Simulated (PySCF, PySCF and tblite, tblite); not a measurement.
# C₃H₁₃BrOSi₃: conformers and averaged spectra, part 2 of 4

PySCF and tblite. Atoms count from 0. The steps go on from the part before.

## 3. GFN2-xTB relaxation, conformer 3

Job settings and geometry (Å):

```
{"job": {"xc": "GFN2-xTB", "basis": "xTB", "kind": "relax"}, "charge": 0, "multiplicity": 1}
C     -1.035100    -0.298300     1.929000
Si    -1.005100     0.152700     0.113200
C     -2.436600     1.224600    -0.329900
C     -0.960000    -1.375900    -0.942600
Si     0.952300     1.357500    -0.265300
O      2.265800     0.474200     0.189100
Si     3.319000    -0.637500    -0.437000
Br     4.377300    -1.618000     1.246000
H     -0.174900    -0.910300     2.209700
H     -1.045000     0.599300     2.562800
H     -1.950000    -0.868000     2.164800
H     -2.412800     1.511600    -1.387200
H     -2.466400     2.145300     0.275800
H     -3.386100     0.701400    -0.165700
H     -1.882300    -1.954500    -0.806600
H     -0.868600    -1.130200    -1.982700
H     -0.118500    -2.027500    -0.660800
H      1.053400     1.672600    -1.718600
H      0.908100     2.623300     0.512700
H      2.561500    -1.658800    -1.188500
H      4.295100     0.033400    -1.318900
```

Log:

```text
step      E/eV     max force
  0    -721.65142    1.887
  1    -721.78881    0.681
  2    -721.82950    0.493
  3    -721.86419    0.451
  4    -721.89421    0.626
  5    -721.91994    0.513
  6    -721.94864    0.413
  7    -721.97455    0.405
  8    -721.98941    0.280
  9    -721.99607    0.169
 10    -722.00013    0.160
 11    -722.00386    0.160
 12    -722.00812    0.179
 13    -722.01271    0.139
 14    -722.01702    0.132
 15    -722.02010    0.129
 16    -722.02208    0.108
 17    -722.02376    0.111
 18    -722.02566    0.103
 19    -722.02790    0.104
 20    -722.03018    0.127
 21    -722.03212    0.101
 22    -722.03367    0.100
 23    -722.03509    0.098
 24    -722.03660    0.099
 25    -722.03820    0.132
 26    -722.03973    0.107
 27    -722.04104    0.086
 28    -722.04215    0.079
 29    -722.04318    0.099
 30    -722.04420    0.115
 31    -722.04533    0.095
 32    -722.04671    0.107
 33    -722.04833    0.115
 34    -722.05006    0.101
 35    -722.05178    0.080
 36    -722.05347    0.093
 37    -722.05510    0.082
 38    -722.05642    0.069
 39    -722.05727    0.057
 40    -722.05784    0.050
 41    -722.05841    0.059
 42    -722.05920    0.066
 43    -722.06024    0.070
 44    -722.06137    0.102
 45    -722.06207    0.144
 46    -722.06356    0.102
 47    -722.06501    0.097
 48    -722.06668    0.061
 49    -722.06779    0.060
 50    -722.06876    0.086
 51    -722.06993    0.127
 52    -722.07228    0.162
 53    -722.07512    0.143
 54    -722.07816    0.135
 55    -722.07954    0.103
 56    -722.08018    0.201
 57    -722.08289    0.107
 58    -722.08472    0.082
 59    -722.09299    0.114
 60    -722.09501    0.107
 61    -722.09803    0.104
 62    -722.09947    0.066
 63    -722.10092    0.130
 64    -722.10203    0.073
 65    -722.10308    0.114
 66    -722.10358    0.081
 67    -722.10427    0.058
 68    -722.10476    0.053
 69    -722.10528    0.069
 70    -722.10588    0.068
 71    -722.10638    0.051
 72    -722.10672    0.045
 73    -722.10698    0.034
 74    -722.10698    0.034
 75    -722.10709    0.030
 76    -722.10756    0.048
 77    -722.10775    0.053
 78    -722.10807    0.034
 79    -722.10824    0.033
 80    -722.10847    0.040
 81    -722.10874    0.051
 82    -722.10909    0.055
 83    -722.10942    0.046
 84    -722.10975    0.043
 85    -722.11020    0.078
 86    -722.11090    0.105
 87    -722.11186    0.102
 88    -722.11284    0.063
 89    -722.11355    0.052
 90    -722.11404    0.060
 91    -722.11449    0.065
 92    -722.11499    0.050
 93    -722.11555    0.052
 94    -722.11616    0.049
 95    -722.11678    0.067
 96    -722.11729    0.061
 97    -722.11763    0.044
 98    -722.11791    0.036
 99    -722.11823    0.049
100    -722.11869    0.064
101    -722.11926    0.087
102    -722.11976    0.079
103    -722.12012    0.045
104    -722.12042    0.047
105    -722.12077    0.047
106    -722.12125    0.083
107    -722.12196    0.105
108    -722.12293    0.094
109    -722.12399    0.093
110    -722.12489    0.073
111    -722.12554    0.062
112    -722.12602    0.062
113    -722.12639    0.057
114    -722.12664    0.042
115    -722.12680    0.037
116    -722.12698    0.035
117    -722.12726    0.044
118    -722.12744    0.042
119    -722.12762    0.030
120    -722.12773    0.027
121    -722.12787    0.046
122    -722.12809    0.064
123    -722.12839    0.069
124    -722.12870    0.055
125    -722.12896    0.037
126    -722.12922    0.038
127    -722.12950    0.043
128    -722.12977    0.033
129    -722.12995    0.033
130    -722.13007    0.031
131    -722.13025    0.046
132    -722.13053    0.066
133    -722.13090    0.065
134    -722.13123    0.039
135    -722.13148    0.038
136    -722.13173    0.043
137    -722.13211    0.081
138    -722.13262    0.112
139    -722.13317    0.094
140    -722.13363    0.028
141    -722.13372    0.020
142    -722.13376    0.019
143    -722.13387    0.024
144    -722.13397    0.019
145    -722.13407    0.022
146    -722.13415    0.019
147    -722.13421    0.017
148    -722.13426    0.017
149    -722.13432    0.018
150    -722.13437    0.016
151    -722.13441    0.014
152    -722.13445    0.016
153    -722.13452    0.020
154    -722.13463    0.032
155    -722.13479    0.039
156    -722.13496    0.031
157    -722.13510    0.026
158    -722.13520    0.022
159    -722.13531    0.040
160    -722.13543    0.030
161    -722.13565    0.021
162    -722.13577    0.022
163    -722.13590    0.023
164    -722.13599    0.022
165    -722.13607    0.017
166    -722.13612    0.019
167    -722.13616    0.015
168    -722.13620    0.014
169    -722.13623    0.013
170    -722.13627    0.017
171    -722.13634    0.025
172    -722.13643    0.030
173    -722.13655    0.034
174    -722.13668    0.033
175    -722.13680    0.023
176    -722.13692    0.025
177    -722.13704    0.024
178    -722.13711    0.019
179    -722.13716    0.024
180    -722.13719    0.023
181    -722.13723    0.021
182    -722.13734    0.020
183    -722.13738    0.016
184    -722.13741    0.010
185    -722.13743    0.009
186    -722.13744    0.008
187    -722.13746    0.009
188    -722.13747    0.006
189    -722.13748    0.006
190    -722.13748    0.005
191    -722.13749    0.007
192    -722.13750    0.007
193    -722.13751    0.007
194    -722.13753    0.007
195    -722.13754    0.009
196    -722.13756    0.011
197    -722.13758    0.014
198    -722.13762    0.019
199    -722.13766    0.023
200    -722.13771    0.022
201    -722.13775    0.017
202    -722.13778    0.012
203    -722.13781    0.015
204    -722.13784    0.020
205    -722.13787    0.023
206    -722.13790    0.021
207    -722.13793    0.014
208    -722.13794    0.008
209    -722.13795    0.006
210    -722.13796    0.009
211    -722.13797    0.012
212    -722.13798    0.013
213    -722.13799    0.012
214    -722.13800    0.007
215    -722.13801    0.005
216    -722.13801    0.005
217    -722.13802    0.005
218    -722.13802    0.005
219    -722.13803    0.006
220    -722.13804    0.007
221    -722.13804    0.007
222    -722.13805    0.010
223    -722.13806    0.010
224    -722.13807    0.006
225    -722.13807    0.005
226    -722.13807    0.005
227    -722.13808    0.005
228    -722.13808    0.005
229    -722.13809    0.004
```

The energy fell by 0.487 eV, and the atoms moved 0.56 Å (root mean square).

**GFN2-xTB relaxation, conformer 4**

Job settings and geometry (Å):

```
{"job": {"xc": "GFN2-xTB", "basis": "xTB", "kind": "relax"}, "charge": 0, "multiplicity": 1}
C     -1.437500    -1.299700    -1.047500
Si    -1.011400     0.135000     0.054500
C     -0.663400    -0.461800     1.801200
C     -2.349200     1.428200     0.043900
Si     0.938300     1.112400    -0.758900
O      2.133600    -0.015400    -0.918100
Si     3.287500    -0.770000    -0.003700
Br     4.924000     0.651200     0.458300
H     -0.643100    -2.048800    -1.063200
H     -2.363300    -1.791500    -0.694800
H     -1.621200    -0.963100    -2.075700
H     -0.343400     0.360500     2.441000
H      0.093000    -1.233000     1.823800
H     -1.574500    -0.882600     2.239500
H     -3.290300     1.014300     0.434600
H     -2.084900     2.276500     0.694300
H     -2.532400     1.794300    -0.957400
H      0.644700     1.684500    -2.101500
H      1.373000     2.196300     0.159700
H      2.681300    -1.247000     1.271300
H      3.830200    -1.923300    -0.744500
```

Log:

```text
step      E/eV     max force
  0    -721.68204    1.635
  1    -721.79957    0.651
  2    -721.84422    0.526
  3    -721.87729    0.460
  4    -721.90763    0.533
  5    -721.93121    0.448
  6    -721.95665    0.408
  7    -721.98250    0.471
  8    -721.99987    0.338
  9    -722.00850    0.196
 10    -722.01446    0.192
 11    -722.01959    0.206
 12    -722.02465    0.203
 13    -722.02896    0.120
 14    -722.03183    0.103
 15    -722.03353    0.112
 16    -722.03482    0.113
 17    -722.03603    0.085
 18    -722.03741    0.085
 19    -722.03904    0.119
 20    -722.04062    0.124
 21    -722.04187    0.083
 22    -722.04289    0.082
 23    -722.04389    0.076
 24    -722.04496    0.086
 25    -722.04597    0.101
 26    -722.04676    0.075
 27    -722.04735    0.051
 28    -722.04785    0.071
 29    -722.04830    0.067
 30    -722.04872    0.071
 31    -722.04917    0.057
 32    -722.04969    0.061
 33    -722.05020    0.058
 34    -722.05062    0.041
 35    -722.05095    0.052
 36    -722.05130    0.057
 37    -722.05170    0.051
 38    -722.05211    0.041
 39    -722.05248    0.042
 40    -722.05282    0.046
 41    -722.05317    0.046
 42    -722.05346    0.038
 43    -722.05346    0.038
 44    -722.05358    0.028
 45    -722.05375    0.027
 46    -722.05383    0.034
 47    -722.05405    0.031
 48    -722.05417    0.027
 49    -722.05427    0.023
 50    -722.05436    0.025
 51    -722.05446    0.029
 52    -722.05455    0.019
 53    -722.05462    0.016
 54    -722.05469    0.020
 55    -722.05478    0.030
 56    -722.05491    0.034
 57    -722.05506    0.024
 58    -722.05519    0.026
 59    -722.05530    0.029
 60    -722.05541    0.038
 61    -722.05557    0.041
 62    -722.05574    0.028
 63    -722.05590    0.026
 64    -722.05604    0.034
 65    -722.05618    0.047
 66    -722.05630    0.045
 67    -722.05638    0.028
 68    -722.05644    0.017
 69    -722.05649    0.020
 70    -722.05656    0.030
 71    -722.05667    0.038
 72    -722.05682    0.037
 73    -722.05698    0.031
 74    -722.05710    0.022
 75    -722.05720    0.024
 76    -722.05730    0.029
 77    -722.05747    0.038
 78    -722.05773    0.045
 79    -722.05808    0.043
 80    -722.05841    0.036
 81    -722.05865    0.041
 82    -722.05885    0.040
 83    -722.05909    0.039
 84    -722.05937    0.047
 85    -722.05967    0.046
 86    -722.05990    0.040
 87    -722.06012    0.041
 88    -722.06031    0.033
 89    -722.06056    0.033
 90    -722.06067    0.037
 91    -722.06083    0.038
 92    -722.06096    0.033
 93    -722.06109    0.020
 94    -722.06117    0.018
 95    -722.06122    0.022
 96    -722.06130    0.028
 97    -722.06145    0.028
 98    -722.06163    0.024
 99    -722.06175    0.020
100    -722.06184    0.021
101    -722.06193    0.018
102    -722.06202    0.033
103    -722.06212    0.034
104    -722.06226    0.022
105    -722.06235    0.026
106    -722.06247    0.025
107    -722.06263    0.035
108    -722.06283    0.043
109    -722.06303    0.034
110    -722.06320    0.024
111    -722.06335    0.033
112    -722.06350    0.035
113    -722.06367    0.051
114    -722.06387    0.035
115    -722.06408    0.021
116    -722.06417    0.024
117    -722.06426    0.023
118    -722.06433    0.016
119    -722.06438    0.017
120    -722.06444    0.020
121    -722.06452    0.028
122    -722.06464    0.029
123    -722.06479    0.033
124    -722.06494    0.025
125    -722.06506    0.025
126    -722.06516    0.024
127    -722.06526    0.025
128    -722.06536    0.022
129    -722.06548    0.028
130    -722.06561    0.026
131    -722.06575    0.046
132    -722.06590    0.032
133    -722.06601    0.026
134    -722.06609    0.022
135    -722.06615    0.022
136    -722.06632    0.032
137    -722.06657    0.043
138    -722.06689    0.037
139    -722.06697    0.054
140    -722.06726    0.032
141    -722.06740    0.026
142    -722.06753    0.024
143    -722.06767    0.023
144    -722.06776    0.023
145    -722.06792    0.025
146    -722.06806    0.031
147    -722.06827    0.026
148    -722.06841    0.022
149    -722.06851    0.017
150    -722.06858    0.022
151    -722.06866    0.029
152    -722.06873    0.020
153    -722.06879    0.015
154    -722.06887    0.017
155    -722.06895    0.025
156    -722.06911    0.036
157    -722.06933    0.047
158    -722.06963    0.048
159    -722.06991    0.032
160    -722.07013    0.034
161    -722.07030    0.045
162    -722.06766    0.205
163    -722.07062    0.039
164    -722.07083    0.041
165    -722.06990    0.192
166    -722.07208    0.033
167    -722.07251    0.029
168    -722.07310    0.079
169    -722.07351    0.038
170    -722.07381    0.030
171    -722.07428    0.032
172    -722.07452    0.059
173    -722.07483    0.049
174    -722.07519    0.040
175    -722.07559    0.034
176    -722.07588    0.038
177    -722.07626    0.054
178    -722.07653    0.046
179    -722.07682    0.030
180    -722.07702    0.026
181    -722.07732    0.037
182    -722.07764    0.041
183    -722.07802    0.044
184    -722.07835    0.041
185    -722.07863    0.045
186    -722.07889    0.040
187    -722.07916    0.054
188    -722.07942    0.053
189    -722.07977    0.034
190    -722.08029    0.045
191    -722.08065    0.057
192    -722.08142    0.087
193    -722.08233    0.085
194    -722.08341    0.066
195    -722.08436    0.071
196    -722.08512    0.115
197    -722.08645    0.092
198    -722.08839    0.075
199    -722.08992    0.074
200    -722.09111    0.085
201    -722.09201    0.092
202    -722.09283    0.077
203    -722.09352    0.063
204    -722.09414    0.064
205    -722.09524    0.058
206    -722.09590    0.061
207    -722.09685    0.049
208    -722.09741    0.049
209    -722.09780    0.039
210    -722.09812    0.043
211    -722.09844    0.048
212    -722.09873    0.035
213    -722.09898    0.036
214    -722.09925    0.036
215    -722.09954    0.041
216    -722.09982    0.035
217    -722.10008    0.038
218    -722.10033    0.049
219    -722.10062    0.052
220    -722.10095    0.045
221    -722.10131    0.043
222    -722.10175    0.050
223    -722.10227    0.055
224    -722.10280    0.058
225    -722.10320    0.050
226    -722.10344    0.040
227    -722.10360    0.032
228    -722.10372    0.032
229    -722.10386    0.028
230    -722.10395    0.024
231    -722.10403    0.023
232    -722.10410    0.021
233    -722.10419    0.024
234    -722.10429    0.026
235    -722.10442    0.029
236    -722.10453    0.026
237    -722.10465    0.022
238    -722.10475    0.028
239    -722.10486    0.029
240    -722.10499    0.028
241    -722.10511    0.029
242    -722.10522    0.024
243    -722.10530    0.022
244    -722.10537    0.022
245    -722.10543    0.021
246    -722.10550    0.018
247    -722.10556    0.017
248    -722.10559    0.016
249    -722.10562    0.013
250    -722.10565    0.012
251    -722.10569    0.014
252    -722.10574    0.017
253    -722.10579    0.019
254    -722.10585    0.017
255    -722.10589    0.013
256    -722.10591    0.011
257    -722.10593    0.011
258    -722.10595    0.013
259    -722.10597    0.013
260    -722.10598    0.009
261    -722.10599    0.009
262    -722.10600    0.008
263    -722.10601    0.007
264    -722.10602    0.006
265    -722.10602    0.006
266    -722.10603    0.005
267    -722.10603    0.005
268    -722.10604    0.005
269    -722.10605    0.007
270    -722.10605    0.009
271    -722.10606    0.009
272    -722.10607    0.007
273    -722.10608    0.006
274    -722.10608    0.006
275    -722.10609    0.008
276    -722.10609    0.005
277    -722.10610    0.005
278    -722.10611    0.005
279    -722.10611    0.006
280    -722.10612    0.006
281    -722.10613    0.008
282    -722.10614    0.007
283    -722.10614    0.007
284    -722.10616    0.009
285    -722.10617    0.009
286    -722.10618    0.007
287    -722.10619    0.005
288    -722.10619    0.004
289    -722.10620    0.005
290    -722.10620    0.005
291    -722.10621    0.005
292    -722.10621    0.004
293    -722.10621    0.005
294    -722.10622    0.005
295    -722.10622    0.005
296    -722.10623    0.005
297    -722.10623    0.005
298    -722.10624    0.005
299    -722.10624    0.005
300    -722.10624    0.006
301    -722.10625    0.006
302    -722.10626    0.007
303    -722.10627    0.007
304    -722.10628    0.010
305    -722.10629    0.013
306    -722.10631    0.015
307    -722.10632    0.013
308    -722.10633    0.009
309    -722.10634    0.009
310    -722.10635    0.008
311    -722.10636    0.011
312    -722.10637    0.011
313    -722.10638    0.008
314    -722.10638    0.007
315    -722.10639    0.006
316    -722.10639    0.006
317    -722.10640    0.005
318    -722.10640    0.005
319    -722.10640    0.006
320    -722.10641    0.006
321    -722.10641    0.004
```

Gain 0.424 eV; displacement 0.76 Å root mean square.

(Part 2 of 4 ends here.)
